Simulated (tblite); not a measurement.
# C4H9BFP: the cost of one run

Computed with tblite 0.8.0 and PySCF 2.14.0, with density-fitted response routines of our own, on a single molecule, in the gas phase or a continuum. Atoms count from 0, in the outputs and in this text.

## (1) The molecule as given

16 atoms, charge 0, multiplicity 1; geometry from: force field or distance geometry start.

Bonds of the start (Å): B0–P1 1.89, P1–C2 1.82, C2–C3 1.47, C3–C4 1.27, C4–F5 1.40, C4–C6 1.47, C6–P1 1.81, B0–H7 1.20, B0–H8 1.20, B0–H9 1.18, P1–H10 1.40, C2–H11 1.12, C2–H12 1.09, C3–H13 1.12, C6–H14 1.12, C6–H15 1.09.

## (2) Relaxing the molecule with GFN2-xTB

What the job is given:

```
{"job": {"kind": "relax", "xc": "GFN2-xTB", "basis": "xTB"}, "charge": 0, "multiplicity": 1}
B      2.049900    -0.396500     0.166900
P      0.452500    -0.341400    -0.832400
C     -0.908300    -1.234400    -0.021800
C     -1.500700    -0.180100     0.818800
C     -1.198200     1.027700     0.557800
F     -1.704800     2.101000     1.300600
C     -0.308900     1.281000    -0.584800
H      1.883100    -0.019200     1.292300
H      2.840900     0.333800    -0.357800
H      2.534100    -1.475200     0.221500
H      0.590200    -0.683400    -2.179200
H     -1.653500    -1.461200    -0.829900
H     -0.583500    -2.123300     0.524800
H     -2.172400    -0.464900     1.674500
H      0.478000     2.017200    -0.267800
H     -0.805900     1.627700    -1.494800
```

Run with:

```sh
> OMP_NUM_THREADS=1 python probes_run.py task.json out
```

The driver reads the jobs from task.json and runs them one after another.

**Question.** How long does this first job take on 1 thread of Intel Xeon Platinum 8259CL at 2.50GHz, shared host, and how much memory does it need?

About 1 s, with a peak of 0.18 GiB.
